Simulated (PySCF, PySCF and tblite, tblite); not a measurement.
**C₅H₉NSe: a path driven as rotation about a bond, and NMR exchange**

How fast is rotation about a bond in C₅H₉NSe (`C=CN(C)C(C)=[Se]`), and when do the exchanging lines merge?

Computed with tblite 0.8.0 (tight binding) and PySCF 2.14.0 (DFT, with response routines of our own); each step states its level. Atoms count from 0 throughout.

## (1) The molecule as given

16 atoms, charge 0, multiplicity 1; geometry from: force field or distance geometry start.

Bonds of the start (Å): C0–C1 1.33, C0–H7 1.08, C0–H8 1.09, C1–H9 1.09, C1–N2 1.43, C3–H10 1.13, C3–H11 1.09, C3–H12 1.11, C4–C5 1.48, C4–Se6 1.74, C5–H13 1.11, C5–H14 1.12, C5–H15 1.12, N2–C3 1.44, N2–C4 1.45.

## (2) GFN2-xTB relaxation, start minimum

The job: settings as JSON, then the geometry in Å.

```
{"job": {"xc": "GFN2-xTB", "basis": "xTB", "kind": "relax"}, "charge": 0, "multiplicity": 1}
C      2.291100     0.813800    -0.022300
C      1.106700     0.521400    -0.558200
N      0.176300    -0.350500     0.081000
C      0.354100    -1.775700     0.173600
C     -1.039800     0.196900     0.649500
C     -1.963600     0.867100    -0.295500
Se    -1.651900     0.228200     2.282200
H      2.945800     1.487000    -0.562000
H      2.543600     0.378300     0.941400
H      0.807700     0.935000    -1.517200
H     -0.363100    -2.264800     0.889500
H      1.393300    -2.001300     0.432500
H      0.064300    -2.171900    -0.826500
H     -1.959400     1.970700    -0.158200
H     -3.017500     0.520000    -0.164400
H     -1.695100     0.654800    -1.356900
```

Launch:

```bash
> OMP_NUM_THREADS=1 python ens_run.py task.json out
```

The driver reads the study from task.json and runs its stages one after another.

The program printed:

```text
step      E/eV     max force
  0    -580.11036    2.890
  1    -580.34562    0.992
  2    -580.43259    0.981
  3    -580.51245    0.780
  4    -580.55520    0.560
  5    -580.58455    0.363
  6    -580.60524    0.431
  7    -580.62978    0.461
  8    -580.64970    0.413
  9    -580.66362    0.286
 10    -580.67581    0.326
 11    -580.68932    0.331
 12    -580.70802    0.418
 13    -580.73327    0.404
 14    -580.76597    0.525
 15    -580.80484    0.566
 16    -580.84712    0.484
 17    -580.89055    0.579
 18    -580.92529    0.475
 19    -580.95633    0.555
 20    -580.99476    0.623
 21    -581.05044    0.646
 22    -581.11152    0.572
 23    -581.14107    0.571
 24    -581.14166    0.601
 25    -581.18178    0.332
 26    -581.19984    0.276
 27    -581.22529    0.253
 28    -581.23829    0.259
 29    -581.25726    0.328
 30    -581.27199    0.319
 31    -581.28984    0.216
 32    -581.29933    0.248
 33    -581.31042    0.318
 34    -581.32185    0.348
 35    -581.33554    0.313
 36    -581.34835    0.270
 37    -581.35911    0.259
 38    -581.36767    0.249
 39    -581.37560    0.228
 40    -581.38223    0.212
 41    -581.38788    0.131
 42    -581.39086    0.147
 43    -581.39282    0.103
 44    -581.39480    0.129
 45    -581.39718    0.124
 46    -581.39946    0.103
 47    -581.40150    0.095
 48    -581.40313    0.085
 49    -581.40451    0.091
 50    -581.40558    0.074
 51    -581.40658    0.079
 52    -581.40753    0.078
 53    -581.40858    0.084
 54    -581.40973    0.084
 55    -581.41110    0.081
 56    -581.41263    0.080
 57    -581.41424    0.079
 58    -581.41575    0.091
 59    -581.41703    0.091
 60    -581.41806    0.064
 61    -581.41891    0.052
 62    -581.41950    0.057
 63    -581.41990    0.066
 64    -581.42022    0.059
 65    -581.42071    0.049
 66    -581.42131    0.062
 67    -581.42199    0.067
 68    -581.42268    0.068
 69    -581.42354    0.100
 70    -581.42483    0.094
 71    -581.42692    0.101
 72    -581.42911    0.111
 73    -581.43073    0.090
 74    -581.43197    0.087
 75    -581.43289    0.089
 76    -581.43366    0.104
 77    -581.43451    0.053
 78    -581.43519    0.066
 79    -581.43570    0.076
 80    -581.43688    0.102
 81    -581.43852    0.106
 82    -581.44095    0.101
 83    -581.44356    0.118
 84    -581.44294    0.324
 85    -581.44669    0.169
 86    -581.44835    0.122
 87    -581.45013    0.095
 88    -581.45308    0.219
 89    -581.45499    0.132
 90    -581.45725    0.142
 91    -581.46177    0.175
 92    -581.46609    0.199
 93    -581.46887    0.221
 94    -581.47088    0.169
 95    -581.47346    0.113
 96    -581.47507    0.122
 97    -581.47575    0.130
 98    -581.47643    0.053
 99    -581.47693    0.055
100    -581.47740    0.056
101    -581.47809    0.074
102    -581.47866    0.059
103    -581.47912    0.066
104    -581.47952    0.057
105    -581.47995    0.043
106    -581.48032    0.037
107    -581.48057    0.035
108    -581.48069    0.026
109    -581.48078    0.024
110    -581.48087    0.026
111    -581.48098    0.039
112    -581.48107    0.032
113    -581.48113    0.014
114    -581.48116    0.013
115    -581.48118    0.018
116    -581.48121    0.018
117    -581.48123    0.012
118    -581.48124    0.010
119    -581.48125    0.010
120    -581.48126    0.010
121    -581.48127    0.008
122    -581.48129    0.008
123    -581.48130    0.009
124    -581.48132    0.014
125    -581.48133    0.013
126    -581.48135    0.009
127    -581.48136    0.007
128    -581.48137    0.006
129    -581.48137    0.005
130    -581.48138    0.006
131    -581.48138    0.007
132    -581.48139    0.007
133    -581.48140    0.008
134    -581.48140    0.005
135    -581.48141    0.005
136    -581.48141    0.005
137    -581.48142    0.007
138    -581.48143    0.007
139    -581.48143    0.007
140    -581.48144    0.007
141    -581.48145    0.007
142    -581.48146    0.009
143    -581.48148    0.010
144    -581.48151    0.014
145    -581.48155    0.020
146    -581.48161    0.021
147    -581.48167    0.022
148    -581.48173    0.025
149    -581.48180    0.024
150    -581.48187    0.024
151    -581.48195    0.018
152    -581.48201    0.018
153    -581.48205    0.026
154    -581.48212    0.039
155    -581.48222    0.032
156    -581.48236    0.033
157    -581.48239    0.022
158    -581.48244    0.014
159    -581.48246    0.032
160    -581.48250    0.013
161    -581.48253    0.008
162    -581.48255    0.008
163    -581.48257    0.008
164    -581.48258    0.011
165    -581.48259    0.012
166    -581.48260    0.010
167    -581.48261    0.008
168    -581.48262    0.007
169    -581.48262    0.005
170    -581.48263    0.005
171    -581.48263    0.004
172    -581.48263    0.005
173    -581.48264    0.006
174    -581.48264    0.004
175    -581.48264    0.004
176    -581.48265    0.005
177    -581.48265    0.003
178    -581.48265    0.003
```

Relaxing gained 1.372 eV and moved the atoms by 0.92 Å on average (rms).

## (3) Relaxed scan, rotation

The job: settings as JSON, then the geometry in Å.

```
{"job": {"xc": "GFN2-xTB", "basis": "xTB", "coordinate": [["t", [0, 1, 2, 3], 0.25], ["t", [0, 1, 2, 4], 0.25], ["t", [9, 1, 2, 3], 0.25], ["t", [9, 1, 2, 4], 0.25]], "kind": "drive"}, "charge": 0, "multiplicity": 1}
C      2.170672     0.398683    -0.611977
C      0.859330     0.559692    -0.461040
N      0.003637    -0.326009     0.180741
C      0.615640    -1.516115     0.730646
C     -1.319685    -0.101959     0.290799
C     -1.893924     1.148639    -0.298728
Se    -2.456567    -1.231843     1.115969
H      2.738845     1.150726    -1.127980
H      2.724013    -0.447183    -0.249841
H      0.392117     1.443983    -0.860499
H     -0.141180    -2.128300     1.214079
H      1.369935    -1.237515     1.467354
H      1.083464    -2.094759    -0.066722
H     -1.459135     2.037731     0.159581
H     -2.965449     1.162708    -0.117706
H     -1.729312     1.190466    -1.376084
```

The program printed:

```text
point  coordinate     E/eV
  0    -74.700     -581.47924
  1    -59.900     -581.46465
  2    -45.100     -581.42406
  3    -30.200     -581.36579
  4    -15.000     -581.31390
  5      0.300     -581.29361
  6     15.600     -581.30942
  7     30.700     -581.35084
  8     45.500     -581.37748
  9     60.100     -581.37281
 10     74.900     -581.33253
 11     90.200     -581.29984
```

The highest point is number 5, 4.3 kcal/mol above the first.

## (4) Nudged elastic band, leg 1

Changed since step 3:

```diff
@@ -1,2 +1,2 @@
-{"job": {"xc": "GFN2-xTB", "basis": "xTB", "coordinate": [["t", [0, 1, 2, 3], 0.25], ["t", [0, 1, 2, 4], 0.25], ["t", [9, 1, 2, 3], 0.25], ["t", [9, 1, 2, 4], 0.25]], "kind": "drive"}, "charge": 0, "multiplicity": 1}
+{"job": {"xc": "GFN2-xTB", "basis": "xTB", "kind": "neb"}, "charge": 0, "multiplicity": 1}
 C      2.170672     0.398683    -0.611977
```

The program printed:

```text
image   E - E0 / eV
  0       0.0000
  1       0.0104
  2       0.0535
  3       0.1553
  4       0.1881
  5       0.1407
  6       0.0995
```

The highest point is number 4, 4.3 kcal/mol above the first.

## (5) Saddle search, leg 1

The job: settings as JSON, then the geometry in Å.

```
{"job": {"xc": "GFN2-xTB", "basis": "xTB", "kind": "saddle"}, "charge": 0, "multiplicity": 1}
C      1.656000     0.638435    -1.092803
C      1.035624     0.644644     0.071663
N      0.075472    -0.338790     0.427601
C      0.578854    -1.469692     1.175572
C     -1.210306    -0.243469     0.094807
C     -1.653488     1.003917    -0.597280
Se    -2.386967    -1.554701     0.466344
H      2.404964     1.369773    -1.336512
H      1.437067    -0.105902    -1.840355
H      1.250333     1.380442     0.840716
H     -0.038771    -1.637323     2.059507
H      1.606917    -1.273253     1.472950
H      0.544201    -2.376159     0.567085
H     -1.438106     1.877319     0.018833
H     -2.723543     0.955864    -0.777324
H     -1.138249     1.128895    -1.550803
```

The program printed:

```text
step      E/eV     max force
  0    -581.29458   0.0436
  1    -581.29551   0.0868
  2    -581.29562   0.0267
  3    -581.29573   0.0785
  4    -581.29597   0.0193
  5    -581.29621   0.0199
  6    -581.29655   0.0129
  7    -581.29677   0.0451
  8    -581.29673   0.0066
  9    -581.29687   0.0139
 10    -581.29691   0.0144
 11    -581.29692   0.0014
lowest wavenumbers (cm-1): -118.7 63.3 110.2 121.5 181.1 203.1
```

Point group C1; 1 imaginary mode, 119i cm⁻¹, carried by C0, H8, H9, C1. Steps downhill from it reached both ends.

## (6) Saddle search, other pyramid

The job: settings as JSON, then the geometry in Å.

```
{"job": {"xc": "GFN2-xTB", "basis": "xTB", "kind": "saddle"}, "charge": 0, "multiplicity": 1}
C      1.691163     0.656131    -1.044187
C      1.007233     0.665723     0.083214
N      0.068487    -0.344888     0.420455
C     -1.298746    -0.120669     0.008064
C      0.424793    -1.454081     1.064720
C      1.866631    -1.601341     1.424553
Se    -0.770137    -2.727531     1.498844
H      2.412636     1.420943    -1.269282
H      1.551939    -0.117202    -1.781199
H      1.143051     1.436631     0.835290
H     -1.644747    -0.953166    -0.608387
H     -1.354970     0.806253    -0.557714
H     -1.950835    -0.058743     0.881823
H      2.502075    -1.460232     0.549769
H      2.040338    -2.590926     1.837866
H      2.150302    -0.856809     2.169013
```

The program printed:

```text
step      E/eV     max force
  0    -581.28687   0.1841
  1    -581.29328   0.1362
  2    -581.29493   0.0504
  3    -581.29359   0.2506
  4    -581.29564   0.0188
  5    -581.29608   0.0801
  6    -581.29608   0.0125
  7    -581.29648   0.0295
  8    -581.29628   0.0073
  9    -581.29650   0.0108
 10    -581.29667   0.0114
 11    -581.29681   0.0064
 12    -581.29690   0.0161
 13    -581.29692   0.0037
lowest wavenumbers (cm-1): -118.5 63.3 111.1 123.9 181.3 202.9
```

Point group C1; 1 imaginary mode, 118i cm⁻¹, carried by C0, H8, H9, C1. It was not shown to link both ends.

## (7) Shieldings, start: PBE0/pcSseg-1

The job: settings as JSON, then the geometry in Å.

```
{"job": {"kind": "nmr", "xc": "PBE0", "basis": "pcSseg-1", "pop": false}, "charge": 0, "multiplicity": 1}
C      2.170672     0.398683    -0.611977
C      0.859330     0.559692    -0.461040
N      0.003637    -0.326009     0.180741
C      0.615640    -1.516115     0.730646
C     -1.319685    -0.101959     0.290799
C     -1.893924     1.148639    -0.298728
Se    -2.456567    -1.231843     1.115969
H      2.738845     1.150726    -1.127980
H      2.724013    -0.447183    -0.249841
H      0.392117     1.443983    -0.860499
H     -0.141180    -2.128300     1.214079
H      1.369935    -1.237515     1.467354
H      1.083464    -2.094759    -0.066722
H     -1.459135     2.037731     0.159581
H     -2.965449     1.162708    -0.117706
H     -1.729312     1.190466    -1.376084
```

The program printed:

```text
coarse grid: 60600 points
cycle   1  E = -2651.2775386134  dE = -4.282e-02  |g| = 7.632e-01  |ddm| = 3.719e+00
cycle   2  E = -2651.1190827098  dE =  1.585e-01  |g| = 9.450e-01  |ddm| = 1.495e+00
cycle   3  E = -2651.3055747747  dE = -1.865e-01  |g| = 4.409e-01  |ddm| = 1.339e+00
cycle   4  E = -2651.3519420424  dE = -4.637e-02  |g| = 6.005e-02  |ddm| = 4.649e-01
cycle   5  E = -2651.3525414349  dE = -5.994e-04  |g| = 2.078e-02  |ddm| = 7.497e-02
cycle   6  E = -2651.3526632169  dE = -1.218e-04  |g| = 6.526e-03  |ddm| = 3.348e-02
cycle   7  E = -2651.3526752113  dE = -1.199e-05  |g| = 2.231e-03  |ddm| = 7.971e-03
cycle   8  E = -2651.3526763273  dE = -1.116e-06  |g| = 3.022e-04  |ddm| = 1.852e-03
final grid: 128456 points
cycle   9  E = -2651.3526911558  dE = -2.720e-08  |g| = 3.566e-04  |ddm| = 1.707e-03
cycle  10  E = -2651.3526911263  dE =  2.947e-08  |g| = 5.038e-04  |ddm| = 8.355e-04
cycle  11  E = -2651.3526911838  dE = -5.754e-08  |g| = 5.462e-05  |ddm| = 4.642e-04
cycle  12  E = -2651.3526911844  dE = -5.789e-10  |g| = 7.544e-06  |ddm| = 4.327e-05
converged SCF energy = -2651.3526911844

GIAO shielding tensors (ppm)
atom      isotropic    diamagn.    paramagn.     s11        s22        s33       span
  0 C       86.450     255.424    -168.974      4.136     85.575    169.638    165.502
  1 C       48.535     255.080    -206.545    -58.054     66.291    137.368    195.422
  2 N       67.820     332.571    -264.751    -64.112     87.368    180.203    244.314
  3 C      148.389     247.157     -98.768    129.431    139.914    175.822     46.391
  4 C      -38.823     253.384    -292.207   -221.925     -9.063    114.518    336.443
  5 C      151.219     248.992     -97.773    128.805    144.183    180.671     51.865
  6 Se     672.416    2999.071   -2326.655   -370.849    833.808   1554.289   1925.138
  7 H       27.049      29.572      -2.523     24.926     26.314     29.908      4.982
  8 H       27.182      32.153      -4.971     24.485     25.145     31.915      7.430
  9 H       24.401      33.841      -9.440     19.923     22.710     30.570     10.647
 10 H       25.084      29.708      -4.624     16.902     26.367     31.983     15.080
 11 H       28.897      30.767      -1.870     24.925     26.941     34.825      9.900
 12 H       28.894      30.745      -1.850     24.942     26.889     34.852      9.910
 13 H       29.025      30.002      -0.977     24.568     28.101     34.407      9.840
 14 H       27.821      28.988      -1.167     21.503     30.636     31.323      9.821
 15 H       29.030      30.003      -0.973     24.568     28.106     34.415      9.847
```

Run time: 29 s. Hardware: 1 thread of Intel Xeon Platinum 8488C, shared host; peak memory 1 GiB.

In short: HOMO -5.67 eV, LUMO -1.53 eV; dipole 3.84 D.

## (8) Shieldings, saddle of leg 1: PBE0/pcSseg-1

The job: settings as JSON, then the geometry in Å.

```
{"job": {"kind": "nmr", "xc": "PBE0", "basis": "pcSseg-1", "pop": false}, "charge": 0, "multiplicity": 1}
C      1.691163     0.656131    -1.044187
C      1.007233     0.665723     0.083214
N      0.068487    -0.344888     0.420455
C      0.581099    -1.489153     1.139867
C     -1.222467    -0.241894     0.111959
C     -1.655545     0.991351    -0.610266
Se    -2.406727    -1.529772     0.532552
H      2.412636     1.420943    -1.269282
H      1.551939    -0.117202    -1.781199
H      1.143051     1.436631     0.835290
H      0.034827    -1.617236     2.076864
H      1.638108    -1.338676     1.346116
H      0.447080    -2.397366     0.548514
H     -1.328047     1.886901    -0.081416
H     -2.738433     1.002152    -0.696959
H     -1.224403     1.016354    -1.611520
```

The program printed:

```text
coarse grid: 60600 points
cycle   1  E = -2651.2763470408  dE = -7.215e-02  |g| = 7.383e-01  |ddm| = 3.701e+00
cycle   2  E = -2651.1566189584  dE =  1.197e-01  |g| = 8.371e-01  |ddm| = 1.477e+00
cycle   3  E = -2651.2955594748  dE = -1.389e-01  |g| = 4.471e-01  |ddm| = 1.330e+00
cycle   4  E = -2651.3439995895  dE = -4.844e-02  |g| = 5.271e-02  |ddm| = 4.753e-01
cycle   5  E = -2651.3444702694  dE = -4.707e-04  |g| = 1.615e-02  |ddm| = 5.281e-02
cycle   6  E = -2651.3445361611  dE = -6.589e-05  |g| = 4.168e-03  |ddm| = 2.022e-02
cycle   7  E = -2651.3445391612  dE = -3.000e-06  |g| = 2.115e-03  |ddm| = 4.971e-03
final grid: 128456 points
cycle   8  E = -2651.3445742211  dE =  2.410e-06  |g| = 3.770e-03  |ddm| = 5.444e-03
cycle   9  E = -2651.3445655465  dE =  8.675e-06  |g| = 6.911e-03  |ddm| = 9.921e-03
cycle  10  E = -2651.3445777942  dE = -1.225e-05  |g| = 5.998e-04  |ddm| = 6.692e-03
cycle  11  E = -2651.3445778649  dE = -7.065e-08  |g| = 1.109e-04  |ddm| = 5.961e-04
cycle  12  E = -2651.3445778682  dE = -3.315e-09  |g| = 1.075e-05  |ddm| = 1.181e-04
cycle  13  E = -2651.3445778682  dE = -2.365e-11  |g| = 4.619e-06  |ddm| = 1.116e-05
converged SCF energy = -2651.3445778682

GIAO shielding tensors (ppm)
atom      isotropic    diamagn.    paramagn.     s11        s22        s33       span
  0 C       60.516     254.958    -194.442    -53.543     72.329    162.762    216.306
  1 C       35.113     255.829    -220.716    -84.807     64.151    125.993    210.800
  2 N       84.728     333.758    -249.030    -50.130    150.732    153.582    203.712
  3 C      139.131     245.085    -105.954    117.095    128.868    171.429     54.335
  4 C      -36.035     255.402    -291.437   -209.592    -21.434    122.922    332.515
  5 C      148.730     248.610     -99.880    124.283    146.634    175.274     50.991
  6 Se     865.742    2999.736   -2133.994    127.040    797.250   1672.937   1545.897
  7 H       26.146      29.652      -3.506     23.420     25.976     29.041      5.621
  8 H       26.167      32.162      -5.995     21.544     25.906     31.050      9.505
  9 H       24.746      31.881      -7.136     23.203     24.178     26.856      3.653
 10 H       27.856      29.179      -1.323     23.021     27.081     33.466     10.445
 11 H       28.664      29.787      -1.123     24.230     28.485     33.277      9.047
 12 H       27.747      29.492      -1.746     23.901     26.003     33.336      9.436
 13 H       29.356      30.213      -0.856     24.593     29.034     34.441      9.847
 14 H       28.442      29.006      -0.564     22.784     30.654     31.887      9.103
 15 H       29.007      30.355      -1.347     24.523     28.723     33.776      9.254
```

Run time: 36 s. Hardware: 1 thread of Intel Xeon Platinum 8488C, shared host; peak memory 1 GiB.

Key values: HOMO -5.41 eV, LUMO -0.75 eV; dipole 5.08 D.

Orbitals, density, ELF and potential are computed afterwards from the orbital file.

Frontier orbitals at PBE0/pcSseg-1, with the share of their density that lies nearest to each atom:

```csv
orbital,energy (eV),lies on
HOMO,-5.41,Se6 82 %
LUMO,-0.75,C4 37 %; Se6 25 %; N2 13 %
```

ELF in a plane through or near 7 of the atoms.

Ten even steps from ' ' (0.00) to '@' (1.00):
```
                                                        
                                                        
                      ..                                
                  --@@@@@@++..                          
                ::##@@@@@@%%--                          
                ..++@@@@@@**==::..                      
              ..--==**++++****++..                      
              ::**##%%@@%%@@%%++    ::::..              
                ..==##**..==++..  ==****--..            
            --==..  ..++%%%%++  ::==::..++**++::        
          ##@@@@@@%%--**::::**++##@@..::@@@@@@%%..      
          ##@@@@@@%%..%%##**%%::..##++++@@@@@@%%        
          ..==++++::====::..--####**..    ::::          
                ==##%%##....--++++++****--              
                --**##--  **##++::--%%%%%%**..          
                  ..    ::##%%%%**##%%%%##++..          
                        --########****++==::            
                          ------::::....                
                                                        
                                                        
```
The map spans 11.1 Å across and 11.1 Å up, centred on the molecule. Atoms in the plane (x, y in Å): N2 (-0.3, -0.4), C3 (-1.5, -1.2), C4 (0.9, -0.9), C5 (2.0, 0.0), H7 (-0.9, 2.9), H11 (-2.4, -0.6), H14 (3.0, -0.5).

On the surface of density 0.002 e/bohr³ the electrostatic potential runs from -1.50 V near Se6 to 1.28 V near H7.

(Part 1 of 2 ends here.)
